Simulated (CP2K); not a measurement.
# C2H8GaN (SMILES [CH3][Ga]([CH3])[NH2]): PM6

Aim: the vertical singlet–triplet gap of C2H8GaN at PM6, from 2 runs. 

The results are computed with CP2K 2026.2.

1 further run of the same task is left out (set aside as unsound or not needed).

## Step 1: The system as given

The species is C2H8GaN (12 atoms), meant as a singlet with charge 0. As SMILES, `[CH3][Ga]([CH3])[NH2]`. The shape is that of a PBE0-D4/def2-TZVP optimisation.

Bond lengths: C1–Ga2 1.967 Å, Ga2–C3 1.967 Å, Ga2–N4 1.824 Å, C1–H5 1.091 Å, C1–H6 1.093 Å, C1–H7 1.093 Å, C3–H8 1.093 Å, C3–H9 1.091 Å, C3–H10 1.093 Å, N4–H11 1.006 Å, N4–H12 1.006 Å. Some angles: C1–Ga2–C3 126.1°, C1–Ga2–N4 117.0°, C3–Ga2–N4 117.0°, Ga2–C1–H5 111.8°, Ga2–C1–H6 110.6°, Ga2–C1–H7 110.6°, Ga2–C3–H8 110.6°, Ga2–C3–H9 111.7°, Ga2–C3–H10 110.6°, Ga2–N4–H11 124.2°.

## Step 2: Energy and gradient at PM6

The input, cp2k_ase.py:

```python
import numpy as np
from ase import Atoms
from ase.calculators.cp2k import CP2K

atoms = Atoms(['C', 'Ga', 'C', 'N', 'H', 'H', 'H', 'H', 'H', 'H', 'H', 'H'],
              positions=[(-0.496600, 1.795100, -0.383100),
                         (-0.078800, -0.097900, -0.052000),
                         (1.442300, -0.783000, 0.989400),
                         (-1.206800, -1.333200, -0.779100),
                         (-1.389900, 1.910300, -0.999000),
                         (-0.659300, 2.323300, 0.559900),
                         (0.336100, 2.290100, -0.889200),
                         (1.414300, -0.397200, 2.011600),
                         (1.443400, -1.873300, 1.034100),
                         (2.387700, -0.456700, 0.548400),
                         (-2.017200, -1.104900, -1.329400),
                         (-1.098200, -2.328000, -0.677500)])
atoms.set_cell([14.4, 14.7, 13.3])
atoms.center()
template = """
&FORCE_EVAL
  METHOD QUICKSTEP
  &DFT
    CHARGE 0
    MULTIPLICITY 1
    &QS
      METHOD PM6
      EPS_DEFAULT 1.0E-10
      &SE
        &COULOMB
          CUTOFF [angstrom] 50
          RC_RANGE [angstrom] 0
        &END COULOMB
        &EXCHANGE
          CUTOFF [angstrom] 50
          RC_RANGE [angstrom] 0
        &END EXCHANGE
      &END SE
    &END QS
    &POISSON
      PERIODIC NONE
      POISSON_SOLVER ANALYTIC
    &END POISSON
    &SCF
      SCF_GUESS ATOMIC
      EPS_SCF 1.0E-06
      MAX_SCF 50
      &OT ON
        MINIMIZER DIIS
        PRECONDITIONER FULL_SINGLE_INVERSE
      &END OT
      &OUTER_SCF
        EPS_SCF 1.0E-06
        MAX_SCF 10
      &END OUTER_SCF
    &END SCF
    &PRINT
      &MOMENTS
        PERIODIC F
        REFERENCE COM
        MAX_MOMENT 1
      &END MOMENTS
      &MO_CUBES
        NLUMO 1
        NHOMO -1
        WRITE_CUBE F
      &END MO_CUBES
      &HIRSHFELD OFF
      &END HIRSHFELD
    &END PRINT
  &END DFT
  &SUBSYS
  &END SUBSYS
&END FORCE_EVAL
"""
calc = CP2K(command="cp2k.psmp -s", label="calc", inp=template, basis_set=None, basis_set_file=None, potential_file=None, pseudo_potential=None, xc=None, cutoff=None, max_scf=None, charge=None, uks=False,
            force_eval_method=None, print_level="LOW", poisson_solver=None, stress_tensor=False)
atoms.calc = calc
e = atoms.get_potential_energy()
f = atoms.get_forces()
print(f"energy = {e:.6f} eV")
print("forces (eV/angstrom):")
for s, v in zip(atoms.get_chemical_symbols(), f):
    print(f"{s:2s} {v[0]:10.5f} {v[1]:10.5f} {v[2]:10.5f}")
```

On the command line:

```sh
OMP_NUM_THREADS=1 python cp2k_ase.py
```

The program printed:

```text
energy = -593.010154 eV
forces (eV/angstrom):
C     0.08435   -0.47358    0.07108
Ga    0.21864    0.24001    0.14286
C    -0.38053    0.14529   -0.26340
N    -0.07894   -0.08678   -0.05072
H    -0.12575    0.06681   -0.08894
H    -0.05910    0.08814    0.14700
H     0.11788    0.08198   -0.11142
H    -0.01438    0.03314    0.17753
H     0.04119   -0.15734    0.03488
H     0.16043    0.02238   -0.08172
H     0.03666   -0.00551    0.02499
H    -0.00046    0.04547   -0.00214
```

calc.out:

```text
CP2K| version string:                                       CP2K version 2026.2
 CP2K| Input file name                                                  calc.inp

 GLOBAL| Basis set file name                                           BASIS_SET
 GLOBAL| Potential file name                                           POTENTIAL
 GLOBAL| Coordinate file name                                      __STD_INPUT__
 GLOBAL| Method name                                                        CP2K
 GLOBAL| Project name                                                       calc
 GLOBAL| Run type                                                   ENERGY_FORCE
 GLOBAL| FFT library                                                       FFTW3
 GLOBAL| Diagonalization library                                       ScaLAPACK
 GLOBAL| Global print level                                                  LOW
 GLOBAL| Total number of message passing processes                             1
 GLOBAL| Number of threads for this process                                    1
 GLOBAL| CPU model name                                                  UNKNOWN

 GENERATE|  Preliminary Number of Bonds generated:                             0
 GENERATE|  Achieved consistency in connectivity generation.

 *** WARNING in qs_kind_types.F:2264 :: Information provided in the input ***
 *** file regarding BASIS for KIND <C> will be ignored!                   ***

 *** WARNING in qs_kind_types.F:2264 :: Information provided in the input ***
 *** file regarding BASIS for KIND <Ga> will be ignored!                  ***

 *** WARNING in qs_kind_types.F:2264 :: Information provided in the input ***
 *** file regarding BASIS for KIND <N> will be ignored!                   ***

 *** WARNING in qs_kind_types.F:2264 :: Information provided in the input ***
 *** file regarding BASIS for KIND <H> will be ignored!                   ***

                                   2008 - 2015

 SEMIEMPIRICAL|                             Coulomb Integral cutoff/taper values
 SEMIEMPIRICAL| Cutoff [a.u.]                                             94.486
 SEMIEMPIRICAL| Taper  [a.u.]                                             94.486
 SEMIEMPIRICAL| Range  [a.u.]                                              0.000

 SEMIEMPIRICAL|                            Exchange Integral cutoff/taper values
 SEMIEMPIRICAL| Cutoff [a.u.]                                             94.486
 SEMIEMPIRICAL| Taper  [a.u.]                                             94.486
 SEMIEMPIRICAL| Range  [a.u.]                                              0.000

 TOTAL NUMBERS AND MAXIMUM NUMBERS

  Total number of            - Atomic kinds:                                   4
                             - Atoms:                                         12
                             - Shell sets:                                    16
                             - Shells:                                        16
                             - Primitive Cartesian functions:                 96
                             - Cartesian basis functions:                     24
                             - Spherical basis functions:                     24

  Maximum angular momentum of the orbital basis functions:                     1

 SCF PARAMETERS         Density guess:                                    ATOMIC
                        --------------------------------------------------------
                        max_scf:                                              50
                        max_scf_history:                                       0
                        max_diis:                                              4
                        --------------------------------------------------------
                        eps_scf:                                        1.00E-06
                        eps_scf_history:                                0.00E+00
                        eps_diis:                                       0.00E+00
                        eps_eigval:                                     1.00E-05
                        --------------------------------------------------------
                        level_shift [a.u.]:                             0.000000
                        --------------------------------------------------------
                        Outer loop SCF in use
                        No variables optimised in outer loop
                        eps_scf                                         1.00E-06
                        max_scf                                               10
                        No outer loop optimization
                        step_size                                       5.00E-01

 Extrapolation method: initial_guess

 Number of electrons:                                                         24
 Number of occupied orbitals:                                                 12
 Number of molecular orbitals:                                                12

 Number of orbital functions:                                                 24
 Number of independent orbital functions:                                     24

 SCF WAVEFUNCTION OPTIMIZATION

  ----------------------------------- OT ---------------------------------------
  Minimizer      : DIIS                : direct inversion
                                         in the iterative subspace
                                         using   7 DIIS vectors
                                         safer DIIS on
  Preconditioner : FULL_SINGLE_INVERSE : inversion of
                                         H + eS - 2*(Sc)(c^T*H*c+const)(Sc)^T
  Precond_solver : DEFAULT
  stepsize       :    0.08000000                  energy_gap     :    0.08000000
  eps_taylor     :   0.10000E-15                  max_taylor     :             4
  ----------------------------------- OT ---------------------------------------

  Step     Update method      Time    Convergence         Total energy    Change
  ------------------------------------------------------------------------------
     1 OT DIIS     0.80E-01    0.0     0.31968429       -16.5641570664 -1.66E+01
     2 OT DIIS     0.80E-01    0.0     0.21740916       -18.3571861615 -1.79E+00
     3 OT DIIS     0.80E-01    0.0     0.16524623       -19.1771776668 -8.20E-01
     4 OT DIIS     0.80E-01    0.0     0.12933342       -19.9237046804 -7.47E-01
     5 OT DIIS     0.80E-01    0.0     0.12382649       -20.3324171643 -4.09E-01
     6 OT DIIS     0.80E-01    0.0     0.10384529       -20.7506980509 -4.18E-01
     7 OT DIIS     0.80E-01    0.0     0.09875307       -21.0527454038 -3.02E-01
     8 OT DIIS     0.80E-01    0.0     0.08136276       -21.2562755016 -2.04E-01
     9 OT DIIS     0.80E-01    0.0     0.06356149       -21.4484494773 -1.92E-01
    10 OT DIIS     0.80E-01    0.0     0.06189339       -21.5597150261 -1.11E-01
    11 OT DIIS     0.80E-01    0.0     0.04566509       -21.6619709696 -1.02E-01
    12 OT DIIS     0.80E-01    0.0     0.03905310       -21.7171991056 -5.52E-02
    13 OT DIIS     0.80E-01    0.0     0.04000752       -21.7009541218  1.62E-02
    14 OT DIIS     0.80E-01    0.0     0.01596172       -21.7585203625 -5.76E-02
    15 OT DIIS     0.80E-01    0.0     0.01261706       -21.7693291829 -1.08E-02
    16 OT DIIS     0.80E-01    0.0     0.00829190       -21.7784440656 -9.11E-03
    17 OT DIIS     0.80E-01    0.0     0.00802077       -21.7816055850 -3.16E-03
    18 OT DIIS     0.80E-01    0.0     0.00474261       -21.7867280663 -5.12E-03
    19 OT DIIS     0.80E-01    0.0     0.00369162       -21.7888602320 -2.13E-03
    20 OT DIIS     0.80E-01    0.0     0.00284344       -21.7902625238 -1.40E-03
    21 OT DIIS     0.80E-01    0.0     0.00212224       -21.7912111573 -9.49E-04
    22 OT DIIS     0.80E-01    0.0     0.00183756       -21.7915874239 -3.76E-04
    23 OT DIIS     0.80E-01    0.0     0.00160610       -21.7918540659 -2.67E-04
    24 OT DIIS     0.80E-01    0.0     0.00130930       -21.7921307010 -2.77E-04
    25 OT DIIS     0.80E-01    0.0     0.00102613       -21.7923660405 -2.35E-04
    26 OT DIIS     0.80E-01    0.0     0.00083585       -21.7924880397 -1.22E-04
    27 OT DIIS     0.80E-01    0.0     0.00063385       -21.7925856106 -9.76E-05
[... 10 lines of this table left out ...]
    38 OT DIIS     0.80E-01    0.0     0.00010654       -21.7927093472 -1.61E-06
    39 OT DIIS     0.80E-01    0.0     0.00009904       -21.7927104055 -1.06E-06
    40 OT DIIS     0.80E-01    0.0     0.00009026       -21.7927115369 -1.13E-06
    41 OT DIIS     0.80E-01    0.0     0.00008222       -21.7927125275 -9.91E-07
    42 OT DIIS     0.80E-01    0.0     0.00007597       -21.7927133855 -8.58E-07
    43 OT DIIS     0.80E-01    0.0     0.00007020       -21.7927141664 -7.81E-07
    44 OT DIIS     0.80E-01    0.0     0.00006515       -21.7927148587 -6.92E-07
    45 OT DIIS     0.80E-01    0.0     0.00006057       -21.7927155150 -6.56E-07
    46 OT DIIS     0.80E-01    0.0     0.00005730       -21.7927160212 -5.06E-07
    47 OT DIIS     0.80E-01    0.0     0.00005529       -21.7927163408 -3.20E-07
    48 OT DIIS     0.80E-01    0.0     0.00005285       -21.7927167352 -3.94E-07
    49 OT DIIS     0.80E-01    0.0     0.00004978       -21.7927172755 -5.40E-07
    50 OT DIIS     0.80E-01    0.0     0.00004751       -21.7927177107 -4.35E-07

  Leaving inner SCF loop after reaching    50 steps.

  Core-core repulsion energy [eV]:                           1358.85197849623501
  Core Hamiltonian energy [eV]:                              -947.00202089851689
  Two-electron integral energy [eV]:                        -2009.71992900282271
  Electronic energy [eV]:                                   -1951.86198539992802

  Total energy [eV]:                                         -593.01000690369335

  Atomic reference energy [eV]:                               593.14887549663001
  Heat of formation [kcal/mol]:                                 3.20238608349057

  outer SCF iter =    1 RMS gradient =   0.48E-04 energy =        -21.7927177107

  ----------------------------------- OT ---------------------------------------
  Minimizer      : DIIS                : direct inversion
                                         in the iterative subspace
                                         using   7 DIIS vectors
                                         safer DIIS on
  Preconditioner : FULL_SINGLE_INVERSE : inversion of
                                         H + eS - 2*(Sc)(c^T*H*c+const)(Sc)^T
  Precond_solver : DEFAULT
  stepsize       :    0.08000000                  energy_gap     :    0.08000000
  eps_taylor     :   0.10000E-15                  max_taylor     :             4
  ----------------------------------- OT ---------------------------------------

  Step     Update method      Time    Convergence         Total energy    Change
  ------------------------------------------------------------------------------
     1 OT DIIS     0.80E-01    0.0     0.00028770       -21.7927181539 -4.43E-07
     2 OT DIIS     0.80E-01    0.0     0.00022613       -21.7927198518 -1.70E-06
     3 OT DIIS     0.80E-01    0.0     0.00008127       -21.7927226498 -2.80E-06
     4 OT DIIS     0.80E-01    0.0     0.00003125       -21.7927230261 -3.76E-07
     5 OT DIIS     0.80E-01    0.0     0.00001113       -21.7927230894 -6.33E-08
     6 OT DIIS     0.80E-01    0.0     0.00000433       -21.7927230971 -7.74E-09
     7 OT DIIS     0.80E-01    0.0     0.00000154       -21.7927230984 -1.21E-09
     8 OT DIIS     0.80E-01    0.0     0.00000104       -21.7927230985 -1.08E-10
     9 OT DIIS     0.80E-01    0.0     0.00000051       -21.7927230985 -6.63E-11

  *** SCF run converged in     9 steps ***

  Core-core repulsion energy [eV]:                           1358.85197849623501
  Core Hamiltonian energy [eV]:                              -947.02070440239299
  Two-electron integral energy [eV]:                        -2009.68285521529629
  Electronic energy [eV]:                                   -1951.86213201004102

  Total energy [eV]:                                         -593.01015351380624

  Atomic reference energy [eV]:                               593.14887549663001
  Heat of formation [kcal/mol]:                                 3.19900517370160

  outer SCF iter =    2 RMS gradient =   0.51E-06 energy =        -21.7927230985
  outer SCF loop converged in   2 iterations or   59 steps

 SE_DIPOLE| Dipole type                                             non-periodic
 SE_DIPOLE| Moment [a.u.]           0.09723629       0.10534518       0.06020084
 SE_DIPOLE| Moment [Debye]          0.24714997       0.26776071       0.15301527
 SE_DIPOLE| Derivative [a.u.]       0.00000000       0.00000000       0.00000000

 *** WARNING in qs_scf_post_se.F:140 :: Printing of MO cube files not ***
 *** implemented for Semi-Empirical method.                           ***

 ENERGY| Total FORCE_EVAL ( QS ) energy [hartree]            -21.792723098543540

 -------------------------------------------------------------------------------
 -                                                                             -
 -                                T I M I N G                                  -
 -                                                                             -
 -------------------------------------------------------------------------------
 SUBROUTINE                       CALLS  ASD         SELF TIME        TOTAL TIME
                                MAXIMUM       AVERAGE  MAXIMUM  AVERAGE  MAXIMUM
 CP2K                                 1  1.0    0.035    0.035    0.377    0.377
 qs_forces                            1  2.0    0.000    0.000    0.333    0.333
 qs_energies                          1  3.0    0.000    0.000    0.330    0.330
 scf_env_do_scf                       1  4.0    0.000    0.000    0.328    0.328
 scf_env_do_scf_inner_loop           59  5.0    0.002    0.002    0.320    0.320
 qs_scf_new_mos                      59  6.0    0.000    0.000    0.287    0.287
 qs_scf_loop_do_ot                   59  7.0    0.000    0.000    0.286    0.286
 ot_scf_mini                         59  8.0    0.000    0.000    0.272    0.272
 dbcsr_multiply_generic            1180 11.2    0.016    0.016    0.244    0.244
 ot_mini                             59  9.0    0.000    0.000    0.182    0.182
 qs_ot_get_derivative                59 10.0    0.000    0.000    0.150    0.150
 make_m2s                          2360 12.2    0.007    0.007    0.104    0.104
 qs_ot_get_derivative_diag           49 11.0    0.000    0.000    0.103    0.103
 multiply_cannon                   1180 12.2    0.040    0.040    0.065    0.065
 qs_ot_get_p                         61  8.9    0.000    0.000    0.065    0.065
 -------------------------------------------------------------------------------

 -------------------------------------------------------------------------------
```

It took 1 s on 1 thread of Arm Neoverse V2, shared host.

[end of part 1 of 2]
